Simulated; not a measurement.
Consider the interaction energy of a dimer with the counterpoise correction of BFH2S, SMILES FBS (unnamed code through its Python package).

Script `dimer.py`:
```python
"""Interaction energy of two BFH2S molecules, with the counterpoise correction."""

from dataclasses import dataclass

import dft as az


@dataclass(frozen=True)
class RunConfig:
    basis: str = "cc-pVDZ"
    method: str = "mp2"


cfg = RunConfig()

FIRST = [
    ("F", (-1.3156, -0.3697, -1.0324)),
    ("B", (-0.3837, -0.4422, 0.0058)),
    ("S", (1.3149, 0.2643, -0.2557)),
    ("H", (-0.5869, -0.9591, 1.0202)),
    ("H", (0.9712, 1.5066, 0.2622)),
]
SECOND = [
    ("F", (-2.2111, 2.0622, 2.0271)),
    ("B", (-2.162, 0.8153, 2.6552)),
    ("S", (-3.7458, -0.1129, 2.9427)),
    ("H", (-1.1901, 0.3317, 3.054)),
    ("H", (-3.6522, -0.8137, 1.747)),
]

def energy(atoms, ghosts=()):
    molecule = az.Crystal.molecule()
    for symbol, xyz in atoms:
        molecule = molecule.atom(symbol, xyz)
    calc = (
        molecule.calculation()
        .basis(gaussian=cfg.basis)
        .correlation(cfg.method)
    )
    deck = calc.input()
    if ghosts:
        deck = deck.set(az.key.basis.gaussian.ghost_atoms, [{"symbol": s, "position_ang": list(xyz)} for s, xyz in ghosts])
    return az.Session.from_dict(deck).plan().execute().report["free_energy_ev"]


def main() -> None:
    # monomers in their own basis and in the basis of the dimer
    both = energy(FIRST + SECOND)
    alone = energy(FIRST) + energy(SECOND)
    ghosted = energy(FIRST, SECOND) + energy(SECOND, FIRST)
    print(f"dimer {both:.6f} eV")
    print(f"interaction, uncorrected   {(both - alone):8.3f} eV")
    print(f"interaction, counterpoise  {(both - ghosted):8.3f} eV")
    print(f"basis-set superposition    {(alone - ghosted):8.3f} eV")


if __name__ == "__main__":
    main()
```

How large is the interaction at this pose, and how much of it is basis-set superposition?

Uncorrected it is -0.032 eV, with the counterpoise correction 0.014 eV; the difference, 0.046 eV, is the superposition error. The sign changes with the correction, so this basis doesn't settle it.

What the script printed:

```console
$ python dimer.py
dimer -28478.595962 eV
interaction, uncorrected     -0.032 eV
interaction, counterpoise     0.014 eV
basis-set superposition       0.046 eV
```

Notes:
- Total energies depend on the basis set; only differences at equal settings carry meaning.
- The dimer is a generated trial pose of unrelaxed monomers, not a minimum, so the figure is no binding energy, and the basis set is small.
- Hardware and time: 6.2 s on 1 thread of Arm Neoverse V1, on a shared host, peak memory 0.26 GiB.
